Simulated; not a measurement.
# In2Fe: the cost of one run

Method: DFT PBEsol, scalar-relativistic, plane waves, PAW.

2 further runs of the same task are left out: 2 set aside as unsound or not needed. Runs told in other sessions of the task aren't counted.

### 1 The structure to begin with

It takes space group P6/mmm (No. 191, hexagonal). The conventional cell has a = 3.030 Å, b = 3.030 Å, c = 2.652 Å, α = 90.00°, β = 90.00°, γ = 120.00°. Fe (site symmetry 6/mmm) is surrounded by 12 B at 2.20 Å. B (site symmetry -6m2) is surrounded by 3 B at 1.75 Å and 6 Fe at 2.20 Å.

As a file:

```cif
data_structure
_symmetry_space_group_name_H-M 'P 1'
_symmetry_Int_Tables_number 1
_cell_length_a 3.0299
_cell_length_b 3.0299
_cell_length_c 2.6519
_cell_angle_alpha 90.000
_cell_angle_beta 90.000
_cell_angle_gamma 120.000
_cell_volume 21.08
loop_
_atom_site_label
_atom_site_type_symbol
_atom_site_fract_x
_atom_site_fract_y
_atom_site_fract_z
_atom_site_occupancy
Fe1 Fe 0.00000 0.00000 0.00000 1
B1 B 0.33333 0.66667 0.50000 1
B2 B 0.66667 0.33333 0.50000 1
```

It is the result of an earlier relaxation at this level (volume 7.03 Å³/atom; gap on the mesh: none (metal), site moments up to 0.6 μB).

### 2 B → In: the starting cell

The start of In2Fe: fractional positions of relaxed FeB2, cell scaled by 1.241, a guess from tabulated radii. Atoms that may carry a moment start with parallel spins.

### 3 A first look at the start (In2Fe)

Contents of input.yaml:

```yaml
crystal:
  lattice:
    - [3.7590033753, 0.0, 0.0]
    - [-1.8795016877, 3.255392416, 0.0]
    - [0.0, 0.0, 3.2900692157]
  atoms:
    - { symbol: Fe, position: [0.0, 0.0, 0.0], spin: 4.0 }
    - { symbol: In, position: [0.3333333333, 0.6666666667, 0.5] }
    - { symbol: In, position: [0.6666666667, 0.3333333333, 0.5] }
basis:
  ecutwfc: 420
kpoints:
  mp_grid: { grid: [6, 6, 6] }
hamiltonian:
  xc: pbesol
scf:
  occupations: { method: gaussian, width: 0.1 }
  lower_state_search: "off"
output:
  forces: true
  stress: true
  eigenvalues: true
  populations: true
magnetization:
  spin_polarized: true
```

Launch:

```console
dft run input.yaml --threads 1 --pin off --max-ram 2560MiB --backend cpu --events-out ev --progress --plain --runs-dir out
```

What time and memory should one allow on 1 thread of Arm Neoverse V2, shared host?

About 7.6 s, with a peak of 0.34 GiB.
